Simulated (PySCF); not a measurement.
# C6H5ClFN: runs on many settings

Which settings matter for C6H5ClFN (`Cc1cc(F)cc(Cl)n1`)?

Computed with PySCF 2.14.0, with density-fitted response routines of our own, on a single molecule in the gas phase. Atoms are numbered from 0 throughout.

## (1) Starting geometry

14 atoms, charge 0, multiplicity 1; geometry from: GFN2-xTB.

Bonds of the start (Å): C0–C1 1.49, C1–C2 1.39, C2–C3 1.38, C3–F4 1.34, C3–C5 1.38, C5–C6 1.39, C6–Cl7 1.72, C6–N8 1.31, N8–C1 1.33, C0–H9 1.09, C0–H10 1.09, C0–H11 1.09, C2–H12 1.08, C5–H13 1.08.

## (2) Nuclear shieldings: PBE0/pcSseg-1

What the job is given:

```
{"job": {"kind": "nmr", "xc": "PBE0", "basis": "pcSseg-1"}, "charge": 0, "multiplicity": 1}
C     -2.197788    -0.441900    -0.094273
C     -0.726851    -0.197653    -0.023935
C     -0.195058     1.080527    -0.178221
C      1.178982     1.216880    -0.100014
F      1.733650     2.430437    -0.242968
C      1.998247     0.123259     0.123912
C      1.348228    -1.095872     0.261636
Cl     2.265637    -2.519317     0.542643
N      0.044697    -1.254181     0.191758
H     -2.711865     0.131325     0.674797
H     -2.396098    -1.498926     0.050413
H     -2.585096    -0.130213    -1.062365
H     -0.825801     1.936564    -0.351946
H      3.068439     0.218598     0.186397
```

With the program's defaults for keys left out, this is: GIAO PBE0/pcSseg-1 NMR shielding, non-relativistic, gas phase.

Started as:

```
$ OMP_NUM_THREADS=1 python probes_run.py task.json out
```

This one command runs all jobs of the session in turn.

Output:

```text
coarse grid: 13392 points
cycle   1  E = -845.6718017688  dE =  1.681e+00  |g| = 5.899e-01  |ddm| = 3.764e+00
cycle   2  E = -845.6162027777  dE =  5.560e-02  |g| = 8.190e-01  |ddm| = 1.223e+00
cycle   3  E = -845.7414930424  dE = -1.253e-01  |g| = 1.082e-01  |ddm| = 7.449e-01
cycle   4  E = -845.7436625428  dE = -2.170e-03  |g| = 5.147e-02  |ddm| = 1.320e-01
cycle   5  E = -845.7442906295  dE = -6.281e-04  |g| = 1.396e-02  |ddm| = 6.655e-02
cycle   6  E = -845.7443358782  dE = -4.525e-05  |g| = 4.005e-03  |ddm| = 1.857e-02
cycle   7  E = -845.7443390837  dE = -3.206e-06  |g| = 1.407e-03  |ddm| = 4.803e-03
final grid: 128456 points
cycle   8  E = -845.8005698781  dE = -3.951e-05  |g| = 8.228e-03  |ddm| = 3.718e-02
cycle   9  E = -845.8005552668  dE =  1.461e-05  |g| = 1.181e-02  |ddm| = 1.989e-02
cycle  10  E = -845.8005845922  dE = -2.933e-05  |g| = 1.751e-03  |ddm| = 1.284e-02
cycle  11  E = -845.8005852089  dE = -6.167e-07  |g| = 5.457e-04  |ddm| = 2.097e-03
cycle  12  E = -845.8005852766  dE = -6.769e-08  |g| = 1.603e-04  |ddm| = 6.698e-04
cycle  13  E = -845.8005852811  dE = -4.510e-09  |g| = 3.763e-05  |ddm| = 1.628e-04
cycle  14  E = -845.8005852814  dE = -2.860e-10  |g| = 9.588e-06  |ddm| = 4.457e-05
converged SCF energy = -845.8005852814

GIAO shielding tensors (ppm)
atom      isotropic    diamagn.    paramagn.     s11        s22        s33       span
  0 C      159.933     247.071     -87.138    136.844    152.176    190.778     53.934
  1 C       20.092     255.785    -235.693    -75.383     -5.476    141.134    216.517
  2 C       73.241     258.029    -184.788    -10.950     67.472    163.201    174.151
  3 C        6.523     251.292    -244.768    -82.203     18.433     83.340    165.543
  4 F      275.068     475.711    -200.643    187.078    277.644    360.482    173.405
  5 C       71.978     257.404    -185.426     -5.844     69.523    152.253    158.097
  6 C       23.597     251.180    -227.583    -67.452     45.615     92.629    160.081
  7 Cl     638.317    1145.674    -507.357    441.391    489.147    984.412    543.021
  8 N      -70.462     333.577    -404.038   -313.948   -134.063    236.626    550.574
  9 H       28.991      28.330       0.661     24.902     27.840     34.229      9.327
 10 H       29.045      28.583       0.462     24.247     28.477     34.411     10.164
 11 H       28.993      28.329       0.663     24.901     27.844     34.232      9.331
 12 H       24.791      32.314      -7.523     21.354     23.861     29.159      7.805
 13 H       24.680      30.228      -5.548     20.562     24.390     29.089      8.526
```

Run time: 41 s. Hardware: 1 thread of Arm Neoverse N1, shared host; peak memory 0.82 GiB.

The references, computed at this level on geometries of the same kind, shield at (ppm): 1H TMS 31.72, 13C TMS 186.9, 19F CFCl3 170.9, 15N NH3 267.7, 35Cl HCl 950. Their shielding less the atom's gives the shift. The references are single molecules in the gas phase, so shifts against H2O, NH3, PH3, H3PO4 or CFCl3 are not on the usual liquid scales and can be off by tens of ppm. Atoms listed in one row are averaged.

| atoms | environment | σ (ppm) | δ (ppm) | δ scaled to CDCl3 |
| --- | --- | --- | --- | --- |
| C3 | aromatic carbon bearing fluorine | 6.5 | 180.4 | 174.2 |
| C1 | substituted aromatic carbon next to a ring nitrogen | 20.1 | 166.8 | 160.9 |
| C6 | aromatic carbon bearing chlorine | 23.6 | 163.3 | 157.5 |
| C5 | aromatic CH | 72.0 | 114.9 | 110.3 |
| C2 | aromatic CH | 73.2 | 113.7 | 109.0 |
| C0 | methyl carbon on an aromatic ring | 159.9 | 27.0 | 24.4 |
| H13 | hydrogen on an aromatic CH | 24.68 | 7.04 | 6.74 |
| H12 | hydrogen on an aromatic CH | 24.79 | 6.93 | 6.63 |
| H9, H10, H11 | hydrogen on a methyl carbon on an aromatic ring | 29.01 | 2.71 | 2.66 |
| F4 | aryl fluorine | 275.1 | -104.1 | – |
| Cl7 | chlorine bonded to C | 638 | 311 | – |
| N8 | pyridine-type ring nitrogen | -70.5 | 338.2 | – |

The scaled column applies a straight-line fit of computed shieldings to shifts measured in CDCl3, with any fitted terms for Cl, Br or S neighbours; 19F shifts take a fit of their own (root-mean-square error 0.16 ppm for H, 1.9 ppm for C).

The run also stored atomic charges by several schemes (e):

| atoms | Mulliken | IAO | Hirshfeld | ESP fit |
| --- | --- | --- | --- | --- |
| C0 | -0.16 | -0.44 | -0.12 | -0.59 |
| C1 | 0.01 | 0.17 | 0.09 | 0.90 |
| C2 | -0.18 | -0.24 | -0.08 | -0.86 |
| C3 | 0.43 | 0.33 | 0.11 | 0.71 |
| F4 | -0.27 | -0.26 | -0.07 | -0.22 |
| C5 | -0.11 | -0.24 | -0.09 | -0.61 |
| C6 | 0.14 | 0.13 | 0.08 | 0.48 |
| Cl7 | -0.06 | -0.01 | -0.03 | -0.09 |
| N8 | -0.43 | -0.30 | -0.17 | -0.71 |

Mayer bond orders: C0–C1 1.05, C1–C2 1.29, C2–C3 1.42, C3–F4 0.92, C3–C5 1.41, C5–C6 1.27, C6–Cl7 1.06, C6–N8 1.50, N8–C1 1.49.

Ring of atoms C1, C2, C3, C5, C6, N8: NICS(0) -9.3, NICS(1) -10.6, NICS(1)zz -24.5 ppm (means of both faces).

## (3) Excited states and response: PBE0/def2-SVPD

The job, as its differences from that of step 2:

```diff
@@ -1,2 +1,2 @@
-{"job": {"kind": "nmr", "xc": "PBE0", "basis": "pcSseg-1"}, "charge": 0, "multiplicity": 1}
+{"job": {"kind": "uv", "xc": "PBE0", "basis": "def2-SVPD", "nstates": 6, "ntriplets": 2}, "charge": 0, "multiplicity": 1}
 C     -2.197788    -0.441900    -0.094273
```

With the program's defaults for keys left out, this is: TDDFT PBE0/def2-SVPD, vertical, gas phase, core orbitals frozen in the response.

Output:

```text
coarse grid: 13392 points
cycle   1  E = -845.3022952744  dE =  1.601e+00  |g| = 5.579e-01  |ddm| = 8.301e+00
cycle   2  E = -845.2498238746  dE =  5.247e-02  |g| = 7.728e-01  |ddm| = 3.157e+00
cycle   3  E = -845.3675586538  dE = -1.177e-01  |g| = 1.089e-01  |ddm| = 2.102e+00
cycle   4  E = -845.3699065757  dE = -2.348e-03  |g| = 4.800e-02  |ddm| = 3.551e-01
cycle   5  E = -845.3704607773  dE = -5.542e-04  |g| = 1.394e-02  |ddm| = 1.643e-01
cycle   6  E = -845.3705079298  dE = -4.715e-05  |g| = 4.015e-03  |ddm| = 4.617e-02
cycle   7  E = -845.3705113765  dE = -3.447e-06  |g| = 1.243e-03  |ddm| = 1.044e-02
final grid: 128456 points
cycle   8  E = -845.4664333114  dE = -3.291e-05  |g| = 7.809e-03  |ddm| = 1.978e-01
cycle   9  E = -845.4664177526  dE =  1.556e-05  |g| = 1.164e-02  |ddm| = 4.621e-02
cycle  10  E = -845.4664474210  dE = -2.967e-05  |g| = 1.588e-03  |ddm| = 2.711e-02
cycle  11  E = -845.4664480094  dE = -5.884e-07  |g| = 4.248e-04  |ddm| = 4.270e-03
cycle  12  E = -845.4664480509  dE = -4.154e-08  |g| = 1.302e-04  |ddm| = 1.481e-03
cycle  13  E = -845.4664480542  dE = -3.232e-09  |g| = 3.226e-05  |ddm| = 3.111e-04
cycle  14  E = -845.4664480544  dE = -2.478e-10  |g| = 8.679e-06  |ddm| = 9.791e-05
converged SCF energy = -845.4664480544

Static polarisability (au): isotropic 90.473, principal 55.690 98.026 117.704

Singlet excitations
state   eV       nm        f      main configurations
  1   5.3358    232.4   0.00008   H-1->L 0.99
  2   5.4416    227.8   0.03359   H->L+1 0.71, H-2->L 0.27
  3   5.4889    225.9   0.00251   H-1->L+1 0.99
  4   5.8990    210.2   0.13415   H->L 0.88, H-2->L+1 0.08
  5   6.7658    183.3   0.00004   H-3->L 0.94
  6   6.7988    182.4   0.38344   H-2->L 0.63, H->L+1 0.24

Triplet excitations (Tamm-Dancoff, eV): 4.0529 4.6453
```

Wall time 68 s (1 thread of Arm Neoverse N1, shared host); peak memory 0.92 GiB.

Frontier orbitals and where they lie:

| orbital | eV | atoms |
| --- | --- | --- |
| HOMO−3 | -9.24 | Cl7 83 %, C6 9 % |
| HOMO−2 | -8.50 | N8 25 %, C3 20 %, C5 16 % |
| HOMO−1 | -8.14 | N8 61 %, C1 9 %, C6 8 % |
| HOMO | -7.63 | Cl7 22 %, C2 20 %, C5 16 % |
| LUMO | -1.11 | C6 22 %, C2 18 %, C5 13 % |
| LUMO+1 | -0.97 | C3 23 %, N8 20 %, C1 17 % |
| LUMO+2 | 0.67 | C0 20 %, C2 14 %, C3 10 % |

With each of the 6 states as a Gaussian band of 0.4 eV half-width at 1/e, the curve within the window shown has maxima at 211 nm (ε 5,900), 183 nm (ε 16,000) L/(mol cm). Beyond the last state computed it falls off for lack of states. The curve at chosen wavelengths:

```
 nm  ε (L/mol/cm)
175          8848
178         12681
182         15485
185         14936
189         11579
192          8587
196          5741
199          4865
203          4969
206          5445
210          5911
213          5897
217          5387
220          4768
224          3844
227          3179
231          2399
234          1903
238          1356
241          1024
245           676
248           479
252           289
255           192
259           107
262            66
```

Ground-state properties from the same run:

| property | computed |
| --- | --- |
| dipole moment (D) | 2.12 |
| polarisability (Å³) | 13.41 |
| HOMO–LUMO gap (eV) | 6.52 |
| −ε(HOMO) (eV) | 7.63 |

## (4) Nuclear shieldings: wB97X/IGLO-II

The job, as its differences from that of step 3:

```diff
@@ -1,2 +1,2 @@
-{"job": {"kind": "uv", "xc": "PBE0", "basis": "def2-SVPD", "nstates": 6, "ntriplets": 2}, "charge": 0, "multiplicity": 1}
+{"job": {"kind": "nmr", "xc": "wB97X", "basis": "IGLO-II", "pop": false, "grid": 4}, "charge": 0, "multiplicity": 1}
 C     -2.197788    -0.441900    -0.094273
```

Method: GIAO wB97X/IGLO-II NMR shielding, non-relativistic, gas phase.

Output:

```text
coarse grid: 13392 points
cycle   1  E = -846.2842940109  dE =  2.117e+00  |g| = 7.154e-01  |ddm| = 3.377e+00
cycle   2  E = -846.3079485137  dE = -2.365e-02  |g| = 7.229e-01  |ddm| = 9.536e-01
cycle   3  E = -846.3938747674  dE = -8.593e-02  |g| = 8.034e-02  |ddm| = 4.538e-01
cycle   4  E = -846.3950078220  dE = -1.133e-03  |g| = 3.745e-02  |ddm| = 8.625e-02
cycle   5  E = -846.3953211846  dE = -3.134e-04  |g| = 9.469e-03  |ddm| = 3.587e-02
cycle   6  E = -846.3953486054  dE = -2.742e-05  |g| = 2.669e-03  |ddm| = 1.460e-02
cycle   7  E = -846.3953516256  dE = -3.020e-06  |g| = 1.523e-03  |ddm| = 4.959e-03
final grid: 335592 points
cycle   8  E = -846.4096042318  dE = -2.936e-04  |g| = 9.025e-03  |ddm| = 3.388e-02
cycle   9  E = -846.4096050844  dE = -8.526e-07  |g| = 8.650e-03  |ddm| = 1.081e-02
cycle  10  E = -846.4096172170  dE = -1.213e-05  |g| = 1.007e-03  |ddm| = 5.810e-03
cycle  11  E = -846.4096174100  dE = -1.931e-07  |g| = 4.428e-04  |ddm| = 1.148e-03
cycle  12  E = -846.4096174500  dE = -3.994e-08  |g| = 7.615e-05  |ddm| = 3.553e-04
cycle  13  E = -846.4096174527  dE = -2.727e-09  |g| = 5.729e-05  |ddm| = 1.302e-04
cycle  14  E = -846.4096174538  dE = -1.057e-09  |g| = 1.489e-05  |ddm| = 6.160e-05
cycle  15  E = -846.4096174540  dE = -2.051e-10  |g| = 5.830e-06  |ddm| = 3.353e-05
converged SCF energy = -846.4096174540

GIAO shielding tensors (ppm)
atom      isotropic    diamagn.    paramagn.     s11        s22        s33       span
  0 C      165.982     246.609     -80.627    141.895    159.586    196.465     54.571
  1 C       23.546     255.009    -231.463    -75.233     -0.656    146.528    221.761
  2 C       77.863     259.123    -181.260     -7.418     73.989    167.017    174.436
  3 C       10.841     254.971    -244.130    -82.203     24.992     89.733    171.936
  4 F      293.829     469.800    -175.971    211.221    299.566    370.701    159.479
  5 C       76.754     258.900    -182.146     -3.266     76.414    157.113    160.379
  6 C       28.381     253.491    -225.109    -68.182     50.758    102.568    170.750
  7 Cl     656.170    1147.243    -491.073    454.776    494.981   1018.754    563.977
  8 N      -63.115     325.113    -388.227   -299.172   -129.972    239.799    538.971
  9 H       29.635      30.064      -0.430     25.573     28.504     34.826      9.253
 10 H       29.627      29.883      -0.256     24.683     29.262     34.936     10.253
 11 H       29.636      30.064      -0.427     25.572     28.508     34.829      9.257
 12 H       25.269      32.232      -6.963     21.998     24.259     29.551      7.553
 13 H       25.171      30.086      -4.915     21.191     24.717     29.604      8.414
```

Run time: 1.8 min. Hardware: 1 thread of Arm Neoverse N1, shared host; peak memory 1.1 GiB.

In short: δ C3 181.0, C1 168.3, C6 163.5, C5 115.1, H13 7.07, H12 6.97 ppm.

## (5) Nuclear shieldings: PBE0/pcSseg-0

The job, as its differences from that of step 4:

```diff
@@ -1,2 +1,2 @@
-{"job": {"kind": "nmr", "xc": "wB97X", "basis": "IGLO-II", "pop": false, "grid": 4}, "charge": 0, "multiplicity": 1}
+{"job": {"kind": "nmr", "xc": "PBE0", "basis": "pcSseg-0", "pop": true, "scf": {"guess": "vsap"}, "grid": 1}, "charge": 0, "multiplicity": 1}
 C     -2.197788    -0.441900    -0.094273
```

Level: GIAO PBE0/pcSseg-0 NMR shielding, non-relativistic, gas phase.

Output:

```text
final grid: 60176 points
cycle   1  E = -840.8568543422  dE =  1.632e+00  |g| = 3.452e+00  |ddm| = 1.169e+01
cycle   2  E = -810.6567842491  dE =  3.020e+01  |g| = 9.187e+00  |ddm| = 2.232e+01
cycle   3  E = -843.9783802566  dE = -3.332e+01  |g| = 1.521e+00  |ddm| = 2.044e+01
cycle   4  E = -844.1727979932  dE = -1.944e-01  |g| = 1.188e+00  |ddm| = 3.102e+00
cycle   5  E = -844.4254355744  dE = -2.526e-01  |g| = 2.948e-01  |ddm| = 1.516e+00
cycle   6  E = -844.4448784810  dE = -1.944e-02  |g| = 7.377e-02  |ddm| = 3.751e-01
cycle   7  E = -844.4460521202  dE = -1.174e-03  |g| = 4.611e-02  |ddm| = 1.905e-01
cycle   8  E = -844.4466447413  dE = -5.926e-04  |g| = 1.145e-02  |ddm| = 7.201e-02
cycle   9  E = -844.4466718558  dE = -2.711e-05  |g| = 4.158e-03  |ddm| = 1.867e-02
cycle  10  E = -844.4466757464  dE = -3.891e-06  |g| = 7.557e-04  |ddm| = 5.568e-03
cycle  11  E = -844.4466758454  dE = -9.892e-08  |g| = 3.228e-04  |ddm| = 1.195e-03
cycle  12  E = -844.4466758749  dE = -2.954e-08  |g| = 4.887e-05  |ddm| = 5.231e-04
cycle  13  E = -844.4466758754  dE = -5.382e-10  |g| = 2.605e-05  |ddm| = 9.016e-05
converged SCF energy = -844.4466758754

GIAO shielding tensors (ppm)
atom      isotropic    diamagn.    paramagn.     s11        s22        s33       span
  0 C      165.255     242.662     -77.407    142.440    155.657    197.667     55.227
  1 C       23.733     259.187    -235.454    -77.091     -4.021    152.312    229.404
  2 C       73.689     258.320    -184.631    -15.016     64.660    171.423    186.439
  3 C        6.017     258.636    -252.619    -81.308      9.902     89.458    170.766
  4 F      269.522     465.523    -196.002    158.249    245.484    404.832    246.584
  5 C       73.347     259.142    -185.794     -7.799     66.580    161.261    169.060
  6 C       22.674     261.933    -239.259    -70.998     41.214     97.806    168.805
  7 Cl     665.420    1142.306    -476.886    468.605    560.534    967.121    498.516
  8 N      -87.363     339.651    -427.014   -392.803   -128.951    259.665    652.468
  9 H       30.186      27.999       2.187     25.973     28.942     35.643      9.670
 10 H       30.389      28.530       1.858     25.571     29.768     35.827     10.255
 11 H       30.188      28.001       2.187     25.971     28.946     35.646      9.675
 12 H       26.410      30.718      -4.308     23.407     26.066     29.758      6.351
 13 H       26.365      29.126      -2.760     22.670     26.842     29.584      6.913
```

It took 13 s on 1 thread of Arm Neoverse N1, shared host.

This run: δ C3 189.8, C6 173.1, C1 172.1, C5 122.5, H13 6.93, H12 6.88 ppm.

(Part 1 of 2 ends here.)
